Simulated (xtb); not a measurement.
**GFN2-xTB run of C2H10GeOSi (SMILES CO[CH2][GeH2][SiH3])**

What is the vertical ionisation energy of C2H10GeOSi at GFN2-xTB? 

Program for the calculation: xtb 6.7.1.

19 further runs of the same task are left out: 19 set aside as unsound or not needed.

**1. The molecule**

C2H10GeOSi: 15 atoms, total charge 0, spin state singlet. As SMILES, `CO[CH2][GeH2][SiH3]`. Geometry: a GFN2-xTB relaxation, a rough one for these elements and not checked as a minimum. This is one conformer, not always the lowest.

Bond lengths: C1–O2 1.402 Å, O2–C3 1.409 Å, C3–Ge4 1.983 Å, Ge4–Si5 2.346 Å, C1–H6 1.098 Å, C1–H7 1.098 Å, C1–H8 1.088 Å, C3–H9 1.100 Å, C3–H10 1.100 Å, Ge4–H11 1.506 Å, Ge4–H12 1.506 Å, Si5–H13 1.465 Å, Si5–H14 1.461 Å, Si5–H15 1.465 Å. Some angles: C1–O2–C3 113.4°, O2–C3–Ge4 104.3°, C3–Ge4–Si5 113.4°, O2–C1–H6 111.1°, O2–C1–H7 111.1°, O2–C1–H8 107.0°, O2–C3–H9 110.6°, O2–C3–H10 110.6°, Ge4–C3–H9 112.4°, Ge4–C3–H10 112.3°.

**2. Energy and forces at GFN2-xTB**

xtb.inp

```
$chrg 0
$spin 0
$end
```

input.xyz

```xyz
15

C     -2.09819000     0.69814000     1.90422000
O     -1.39964000    -0.18370000     1.06695000
C     -0.33296000     0.42531000     0.37660000
Ge     0.45321000    -1.04199000    -0.70193000
Si     2.32241000    -0.37861000    -1.95496000
H     -1.43688000     1.12183000     2.67133000
H     -2.54087000     1.52204000     1.32949000
H     -2.88837000     0.12292000     2.38289000
H     -0.69840000     1.25429000    -0.24737000
H      0.38993000     0.85702000     1.08477000
H     -0.69760000    -1.58393000    -1.50839000
H      0.70952000    -2.14612000     0.28893000
H      1.96908000     0.69894000    -2.88211000
H      2.86702000    -1.48791000    -2.73475000
H      3.38174000     0.12177000    -1.07568000
```

The run is started by

```bash
$ xtb input.xyz --gfn 2 --grad -I xtb.inp --json > run.log
```

Output:

```text
* xtb version 6.7.1
[...]
          :  # basis functions                  42          :
[...]
          :  # electrons                        32          :
[...]
          :  Hamiltonian                  GFN2-xTB          :
[...]
          :  net charge                          0          :
          :  unpaired electrons                  0          :
[...]
   *** convergence criteria satisfied after 12 iterations ***
[...]
         ::                     SUMMARY                     ::
         :::::::::::::::::::::::::::::::::::::::::::::::::::::
         :: total energy             -17.082894147821 Eh    ::
         :: gradient norm              0.000325301598 Eh/a0 ::
         :: HOMO-LUMO gap              4.931652805755 eV    ::
         ::.................................................::
         :: SCC energy               -17.228951102138 Eh    ::
         :: -> isotropic ES            0.027288327012 Eh    ::
         :: -> anisotropic ES          0.002911076885 Eh    ::
         :: -> anisotropic XC          0.004112055141 Eh    ::
         :: -> dispersion             -0.008948382691 Eh    ::
         :: repulsion energy           0.146056954316 Eh    ::
         :: add. restraining           0.000000000000 Eh    ::
         :: total charge              -0.000000000000 e     ::
         :::::::::::::::::::::::::::::::::::::::::::::::::::::
[...]
        16        2.0000           -0.3843895             -10.4598 (HOMO)
        17                         -0.2031546              -5.5281 (LUMO)
[...]
     #   Z          covCN         q      C6AA      α(0)
     1   6 C        3.653     0.048    20.065     6.432
     2   8 O        1.724    -0.305    19.074     5.897
     3   6 C        3.612     0.035    20.477     6.533
     4  32 Ge       3.714     0.046   171.011    23.478
     5  14 Si       3.688     0.423    99.158    19.075
     6   1 H        0.924     0.024     2.677     2.559
     7   1 H        0.924     0.024     2.676     2.558
     8   1 H        0.925     0.053     2.282     2.363
     9   1 H        0.923     0.001     3.045     2.729
    10   1 H        0.923     0.000     3.051     2.732
    11   1 H        0.937    -0.037     3.777     3.039
    12   1 H        0.937    -0.036     3.760     3.032
    13   1 H        0.918    -0.091     5.272     3.591
    14   1 H        0.919    -0.093     5.333     3.612
[...]
     #   Z sym  total        # sym  WBO       # sym  WBO       # sym  WBO
 ---------------------------------------------------------------------------
     1   6 C    3.953 --     2 O    0.995     8 H    0.980     7 H    0.977
                             6 H    0.977
     2   8 O    2.123 --     1 C    0.995     3 C    0.991
     3   6 C    3.923 --     2 O    0.991     9 H    0.967    10 H    0.967
                             4 Ge   0.861
     4  32 Ge   3.600 --    12 H    0.874    11 H    0.874     3 C    0.861
                             5 Si   0.750
     5  14 Si   3.573 --    14 H    0.893    13 H    0.885    15 H    0.885
                             4 Ge   0.750
     6   1 H    0.999 --     1 C    0.977
     7   1 H    0.999 --     1 C    0.977
     8   1 H    0.997 --     1 C    0.980
     9   1 H    1.000 --     3 C    0.967
[...]
molecular dipole:
                 x           y           z       tot (Debye)
 q only:        0.590       0.315      -0.370
   full:        0.265       0.726       0.010       1.966
molecular quadrupole (traceless):
[...]
          | TOTAL ENERGY              -17.082894147821 Eh   |
          | GRADIENT NORM               0.000325301598 Eh/α |
          | HOMO-LUMO GAP               4.931652805755 eV   |
           -------------------------------------------------
[...]
```

Standard error:

```text
normal termination of xtb
```

Run time: 0.033 s. Hardware: 1 thread of Intel Xeon 6975P-C (Granite Rapids), shared host.

**3. The doublet cation at the same level**

.CHRG

```
1
```

.UHF

```
1
```

mol.xyz

```xyz
15

C     -2.09819000     0.69814000     1.90422000
O     -1.39964000    -0.18370000     1.06695000
C     -0.33296000     0.42531000     0.37660000
Ge     0.45321000    -1.04199000    -0.70193000
Si     2.32241000    -0.37861000    -1.95496000
H     -1.43688000     1.12183000     2.67133000
H     -2.54087000     1.52204000     1.32949000
H     -2.88837000     0.12292000     2.38289000
H     -0.69840000     1.25429000    -0.24737000
H      0.38993000     0.85702000     1.08477000
H     -0.69760000    -1.58393000    -1.50839000
H      0.70952000    -2.14612000     0.28893000
H      1.96908000     0.69894000    -2.88211000
H      2.86702000    -1.48791000    -2.73475000
H      3.38174000     0.12177000    -1.07568000
```

The run is started by

```bash
$ xtb mol.xyz --grad --json --parallel 1 | tee xtb.out
```

Output:

```text
* xtb version 6.7.1
[...]
          :  # basis functions                  42          :
[...]
          :  # electrons                        31          :
[...]
          :  Hamiltonian                  GFN2-xTB          :
[...]
          :  net charge                          1          :
          :  unpaired electrons                  1          :
[...]
   *** convergence criteria satisfied after 19 iterations ***
[...]
         ::                     SUMMARY                     ::
         :::::::::::::::::::::::::::::::::::::::::::::::::::::
         :: total energy             -16.604427925833 Eh    ::
         :: gradient norm              0.055398869214 Eh/a0 ::
         :: HOMO-LUMO gap              4.722469653362 eV    ::
         ::.................................................::
         :: SCC energy               -16.750484880149 Eh    ::
         :: -> isotropic ES            0.100526315558 Eh    ::
         :: -> anisotropic ES         -0.003013956187 Eh    ::
         :: -> anisotropic XC          0.003201323167 Eh    ::
         :: -> dispersion             -0.007403311842 Eh    ::
         :: repulsion energy           0.146056954316 Eh    ::
         :: add. restraining           0.000000000000 Eh    ::
         :: total charge               1.000000000002 e     ::
         :::::::::::::::::::::::::::::::::::::::::::::::::::::
[...]
        16        1.2413           -0.5699377             -15.5088 (HOMO)
        17                         -0.3963902             -10.7863 (LUMO)
[...]
     #   Z          covCN         q      C6AA      α(0)
     1   6 C        3.653     0.019    20.563     6.511
     2   8 O        1.724    -0.211    17.511     5.650
     3   6 C        3.612     0.025    20.654     6.561
     4  32 Ge       3.714     0.120   169.411    23.368
     5  14 Si       3.688     0.510    96.993    18.866
     6   1 H        0.924     0.088     1.896     2.153
     7   1 H        0.924     0.089     1.893     2.152
     8   1 H        0.925     0.110     1.693     2.035
     9   1 H        0.923     0.076     2.020     2.223
    10   1 H        0.923     0.074     2.038     2.232
    11   1 H        0.937     0.043     2.402     2.423
    12   1 H        0.937     0.044     2.395     2.420
    13   1 H        0.918     0.002     3.020     2.718
    14   1 H        0.919     0.008     2.918     2.671
[...]
     #   Z sym  total        # sym  WBO       # sym  WBO       # sym  WBO
 ---------------------------------------------------------------------------
     1   6 C    3.862 --     2 O    0.983     8 H    0.963     6 H    0.940
                             7 H    0.939
     2   8 O    2.130 --     3 C    1.007     1 C    0.983
     3   6 C    3.877 --     2 O    1.007    10 H    0.935     9 H    0.933
                             4 Ge   0.831
     4  32 Ge   3.300 --    11 H    0.838    12 H    0.838     3 C    0.831
                             5 Si   0.502
     5  14 Si   3.204 --    14 H    0.868    15 H    0.866    13 H    0.865
                             4 Ge   0.502
     6   1 H    0.954 --     1 C    0.940
     7   1 H    0.954 --     1 C    0.939
     8   1 H    0.984 --     1 C    0.963
     9   1 H    0.971 --     3 C    0.933
[...]
molecular dipole:
                 x           y           z       tot (Debye)
 q only:        1.566      -0.042      -1.262
   full:        1.324       0.146      -1.020       4.265
molecular quadrupole (traceless):
[...]
          | TOTAL ENERGY              -16.604427925833 Eh   |
          | GRADIENT NORM               0.055398869214 Eh/α |
          | HOMO-LUMO GAP               4.722469653362 eV   |
           -------------------------------------------------
[...]
```

Standard error:

```text
normal termination of xtb
```

Wall time 0.033 s (1 thread of Intel Xeon 6975P-C (Granite Rapids), shared host).

**4. Outcome**

Level: GFN2-xTB.

| quantity | value |
| --- | --- |
| singlet C2H10GeOSi: total energy | -17.08289 Eh |
| singlet C2H10GeOSi: dipole moment | 1.97 D |
| singlet C2H10GeOSi: HOMO energy | -10.46 eV |
| singlet C2H10GeOSi: LUMO energy | -5.53 eV |
| singlet C2H10GeOSi: HOMO–LUMO gap | 4.93 eV |
| singlet C2H10GeOSi: dispersion energy | -23.49 kJ/mol |
| singlet C2H10GeOSi: largest force on an atom | 0.010 eV/Å |
| singlet C2H10GeOSi: mean polarisability (D4 model) | 91.2 bohr³ |
| doublet cation: total energy | -16.60443 Eh |
| doublet cation: HOMO energy (partly filled) | -15.51 eV |
| doublet cation: LUMO energy | -10.79 eV |
| doublet cation: dispersion energy | -19.44 kJ/mol |
| doublet cation: largest force on an atom | 1.909 eV/Å |
| doublet cation: mean polarisability (D4 model) | 84.7 bohr³ |
| vertical ionisation energy (to the doublet cation) | 13.020 eV |

In words: Removing an electron at fixed nuclei costs 13.02 eV (1256 kJ/mol). xTB total energies overstate such differences by several eV unless an empirical shift is taken off; none is applied here. Mulliken charges (doublet cation) run from -0.21 on O2 to +0.51 on Si5.
